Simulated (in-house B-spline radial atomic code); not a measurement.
# Og⁴⁺: a fraction of an electron moved 7s → 7f, part 2 of 2

How does the LDA (VWN5) energy of Og⁴⁺ change when part of an electron is moved 7s → 7f?

Calculated with an in-house B-spline radial atomic code; scalar-relativistic (X2C) LDA (VWN5), spin-polarised. How does the LDA (VWN5) energy of Og⁴⁺ change when part of an electron is moved 7s → 7f? Earlier steps stand in the parts before.

## Step 8: 0.75 electron moved 7s → 7f

Settings, as recorded:

```ini
Z = 118
electrons = 114.0
configuration = [Rn] 5f14 6d10 7s1.25 7p2 7f0.75
hamiltonian = x2c
method = lda,vwn
spin_polarised = True
nucleus = fermi
rms_radius = 6.1351936736526005
mass_number = 295
atomic_mass = 295.216178
speed_of_light = 137.035999084
```

From the record:

```text
status: converged
scf [iteration, energy, orbital gradient]:
  - [1, -54271.8439278, 4.15]
  - [2, -54287.8719765, 0.424]
  - [3, -54290.5199914, 0.185]
  - [4, -54290.7382359, 0.0726]
  - [5, -54290.7582857, 0.0191]
  - [6, -54290.7618578, 0.00238]
  - [7, -54290.7619557, 0.000503]
  - [8, -54290.7619619, 3.17e-05]
  - [9, -54290.7619619, 2.32e-06]
  - [10, -54290.7619619, 1.44e-07]
energy [hartree]: {"total": -54290.7619619, "kinetic": 82716.8954346, "nuclear": -155104.726601, "coulomb": 18868.1511442, "xc": -771.081940108}
orbitals [hartree, bohr; first row names the columns]:
  - ["name", "occ", "eps", "<r>"]
  - ["1s up", 1.0, -8117.3918, 0.0077338]
  - ["1s down", 1.0, -8117.3871, 0.0077338]
  - ["2s up", 1.0, -1698.7183, 0.035762]
  - ["2s down", 1.0, -1698.7163, 0.035762]
  - ["2p up", 3.0, -1250.5569, 0.03737]
  - ["2p down", 3.0, -1250.5549, 0.03737]
  - ["3s up", 1.0, -463.02499, 0.096715]
  - ["3s down", 1.0, -463.02311, 0.096715]
  - ["3p up", 3.0, -344.18609, 0.10708]
  - ["3p down", 3.0, -344.18425, 0.10708]
  - ["3d up", 5.0, -269.8509, 0.10133]
  - ["3d down", 5.0, -269.84923, 0.10133]
  - ["4s up", 1.0, -137.58033, 0.20796]
  - ["4s down", 1.0, -137.57815, 0.20796]
  - ["4p up", 3.0, -99.026949, 0.23578]
  - ["4p down", 3.0, -99.024638, 0.23578]
  - ["4d up", 5.0, -71.355986, 0.24696]
  - ["4d down", 5.0, -71.353571, 0.24695]
  - ["5s up", 1.0, -39.312724, 0.40745]
  - ["5s down", 1.0, -39.308977, 0.40744]
  - ["5p up", 3.0, -26.167589, 0.4736]
  - ["5p down", 3.0, -26.163558, 0.47358]
  - ["4f up", 7.0, -48.455917, 0.23344]
  - ["4f down", 7.0, -48.453584, 0.23344]
  - ["5d up", 5.0, -15.991122, 0.53611]
  - ["5d down", 5.0, -15.986265, 0.53606]
  - ["6s up", 1.0, -9.7667018, 0.80488]
  - ["6s down", 1.0, -9.7579653, 0.80465]
  - ["6p up", 3.0, -5.9035375, 0.98867]
  - ["6p down", 3.0, -5.8904481, 0.98693]
  - ["5f up", 7.0, -7.3460722, 0.61226]
  - ["5f down", 7.0, -7.340094, 0.61209]
  - ["6d up", 5.0, -2.9807529, 1.282]
  - ["6d down", 5.0, -2.9500699, 1.2724]
  - ["7s up", 1.0, -2.61024, 1.7132]
  - ["7s down", 0.25, -2.5468907, 1.702]
  - ["7p up", 2.0, -1.7138213, 2.1998]
  - ["7f up", 0.75, -0.55495108, 4.9093]
sum_r [bohr^k]: {"-1": 1450.995, "1": 57.84512, "2": 74.82579}
energy_minus_base [hartree]: 1.46265791
```

Wall time 0.25 s (1 thread, shared host).

## Step 9: 0.875 electron moved 7s → 7f

The settings differ from step 8 so:

```diff
@@ -2,3 +2,3 @@
 electrons = 114.0
-configuration = [Rn] 5f14 6d10 7s1.25 7p2 7f0.75
+configuration = [Rn] 5f14 6d10 7s1.125 7p2 7f0.875
 hamiltonian = x2c
```

From the record:

```text
status: converged
scf [iteration, energy, orbital gradient]:
  - [1, -54271.5428525, 4.15]
  - [2, -54287.6450244, 0.424]
  - [3, -54290.2704464, 0.185]
  - [4, -54290.4881548, 0.0726]
  - [5, -54290.5083883, 0.019]
  - [6, -54290.5119275, 0.00235]
  - [7, -54290.5120216, 0.000496]
  - [8, -54290.5120277, 3e-05]
  - [9, -54290.5120277, 2.18e-06]
  - [10, -54290.5120277, 1.57e-07]
energy [hartree]: {"total": -54290.5120277, "kinetic": 82716.2887518, "nuclear": -155099.961693, "coulomb": 18864.1993029, "xc": -771.038389246}
orbitals [hartree, bohr; first row names the columns]:
  - ["name", "occ", "eps", "<r>"]
  - ["1s up", 1.0, -8117.4297, 0.0077338]
  - ["1s down", 1.0, -8117.4244, 0.0077338]
  - ["2s up", 1.0, -1698.7545, 0.035762]
  - ["2s down", 1.0, -1698.7523, 0.035762]
  - ["2p up", 3.0, -1250.593, 0.03737]
  - ["2p down", 3.0, -1250.5908, 0.03737]
  - ["3s up", 1.0, -463.06071, 0.096715]
  - ["3s down", 1.0, -463.05866, 0.096715]
  - ["3p up", 3.0, -344.22177, 0.10708]
  - ["3p down", 3.0, -344.21977, 0.10708]
  - ["3d up", 5.0, -269.88653, 0.10133]
  - ["3d down", 5.0, -269.88472, 0.10133]
  - ["4s up", 1.0, -137.61597, 0.20796]
  - ["4s down", 1.0, -137.61361, 0.20796]
  - ["4p up", 3.0, -99.062565, 0.23578]
  - ["4p down", 3.0, -99.060064, 0.23578]
  - ["4d up", 5.0, -71.391584, 0.24696]
  - ["4d down", 5.0, -71.388967, 0.24695]
  - ["5s up", 1.0, -39.348198, 0.40745]
  - ["5s down", 1.0, -39.344147, 0.40744]
  - ["5p up", 3.0, -26.202997, 0.47359]
  - ["5p down", 3.0, -26.198625, 0.47357]
  - ["4f up", 7.0, -48.491501, 0.23344]
  - ["4f down", 7.0, -48.488969, 0.23344]
  - ["5d up", 5.0, -16.02645, 0.53611]
  - ["5d down", 5.0, -16.021187, 0.53606]
  - ["6s up", 1.0, -9.8015404, 0.80485]
  - ["6s down", 1.0, -9.7921209, 0.80459]
  - ["6p up", 3.0, -5.937967, 0.98856]
  - ["6p down", 3.0, -5.9236083, 0.98664]
  - ["5f up", 7.0, -7.3812683, 0.61224]
  - ["5f down", 7.0, -7.3748015, 0.61205]
  - ["6d up", 5.0, -3.0137855, 1.2808]
  - ["6d down", 5.0, -2.9803797, 1.2707]
  - ["7s up", 1.0, -2.6394101, 1.7099]
  - ["7s down", 0.125, -2.5716167, 1.6987]
  - ["7p up", 2.0, -1.7369351, 2.1915]
  - ["7f up", 0.875, -0.56460322, 4.8533]
sum_r [bohr^k]: {"-1": 1450.953, "1": 58.16083, "2": 77.10943}
energy_minus_base [hartree]: 1.71259216
```

It took 0.24 s on 1 thread, shared host.

## Step 10: 1 electron moved 7s → 7f

The settings differ from step 9 so:

```diff
@@ -2,3 +2,3 @@
 electrons = 114.0
-configuration = [Rn] 5f14 6d10 7s1.125 7p2 7f0.875
+configuration = [Rn] 5f14 6d10 7s1 7p2 7f1
 hamiltonian = x2c
```

From the record:

```text
status: converged
scf [iteration, energy, orbital gradient]:
  - [1, -54271.2397072, 4.15]
  - [2, -54287.4148866, 0.424]
  - [3, -54290.0189605, 0.184]
  - [4, -54290.2361864, 0.0726]
  - [5, -54290.2566067, 0.019]
  - [6, -54290.2601128, 0.00233]
  - [7, -54290.2602033, 0.000488]
  - [8, -54290.2602092, 2.84e-05]
  - [9, -54290.2602092, 2.04e-06]
  - [10, -54290.2602092, 1.67e-07]
energy [hartree]: {"total": -54290.2602092, "kinetic": 82715.6755403, "nuclear": -155095.223793, "coulomb": 18860.2840644, "xc": -770.996020544}
orbitals [hartree, bohr; first row names the columns]:
  - ["name", "occ", "eps", "<r>"]
  - ["1s up", 1.0, -8117.4673, 0.0077338]
  - ["1s down", 1.0, -8117.4615, 0.0077338]
  - ["2s up", 1.0, -1698.7905, 0.035762]
  - ["2s down", 1.0, -1698.788, 0.035762]
  - ["2p up", 3.0, -1250.6287, 0.03737]
  - ["2p down", 3.0, -1250.6264, 0.03737]
  - ["3s up", 1.0, -463.09613, 0.096715]
  - ["3s down", 1.0, -463.09392, 0.096715]
  - ["3p up", 3.0, -344.25715, 0.10708]
  - ["3p down", 3.0, -344.255, 0.10708]
  - ["3d up", 5.0, -269.92186, 0.10133]
  - ["3d down", 5.0, -269.91991, 0.10133]
  - ["4s up", 1.0, -137.65131, 0.20796]
  - ["4s down", 1.0, -137.64877, 0.20796]
  - ["4p up", 3.0, -99.097887, 0.23578]
  - ["4p down", 3.0, -99.095194, 0.23578]
  - ["4d up", 5.0, -71.426886, 0.24696]
  - ["4d down", 5.0, -71.424065, 0.24695]
  - ["5s up", 1.0, -39.383377, 0.40745]
  - ["5s down", 1.0, -39.379018, 0.40744]
  - ["5p up", 3.0, -26.238112, 0.47359]
  - ["5p down", 3.0, -26.233393, 0.47357]
  - ["4f up", 7.0, -48.52679, 0.23344]
  - ["4f down", 7.0, -48.524056, 0.23344]
  - ["5d up", 5.0, -16.061484, 0.5361]
  - ["5d down", 5.0, -16.05581, 0.53605]
  - ["6s up", 1.0, -9.8360814, 0.80483]
  - ["6s down", 1.0, -9.8259695, 0.80454]
  - ["6p up", 3.0, -5.9720956, 0.98844]
  - ["6p down", 3.0, -5.956445, 0.98635]
  - ["5f up", 7.0, -7.416169, 0.61222]
  - ["5f down", 7.0, -7.4092076, 0.61201]
  - ["6d up", 5.0, -3.0465085, 1.2797]
  - ["6d down", 5.0, -3.0103286, 1.2691]
  - ["7s up", 1.0, -2.6682576, 1.7065]
  - ["7p up", 2.0, -1.7597609, 2.1834]
  - ["7f up", 1.0, -0.57383612, 4.7995]
sum_r [bohr^k]: {"-1": 1450.912, "1": 58.4659, "2": 79.27485}
energy_minus_base [hartree]: 1.96441067
```

It took 0.24 s on 1 thread, shared host.

## Step 11: Energy against the fraction

This closing draws on all 2 parts.

| fraction | energy change (eV) | less the straight line (eV) | level 7s down (eV) | level 7f up (eV) | sum of <r²> (bohr²) |
| --- | --- | --- | --- | --- | --- |
| 0 | 0.0000 | 0.0000 | -65.011 | empty | 57.951 |
| 0.125 | 6.5377 | -0.1441 | -65.758 | -13.406 | 61.210 |
| 0.25 | 13.0990 | -0.2646 | -66.493 | -13.846 | 64.275 |
| 0.375 | 19.7019 | -0.3434 | -67.214 | -14.208 | 67.153 |
| 0.5 | 26.3518 | -0.3754 | -67.923 | -14.529 | 69.860 |
| 0.625 | 33.0511 | -0.3579 | -68.620 | -14.824 | 72.413 |
| 0.75 | 39.8009 | -0.2898 | -69.304 | -15.101 | 74.826 |
| 0.875 | 46.6020 | -0.1705 | -69.977 | -15.364 | 77.109 |
| 1 | 53.4543 | 0.0000 | empty | -15.615 | 79.275 |

What this shows: From fraction 0 to 1 the energy changes by 53.454 eV. It sags under the straight line by up to 0.38 eV (at 0.5). Slater's transition state, the slope from the orbital energies at fraction 0.5 (Janak's theorem), gives 53.394 eV for the whole step.
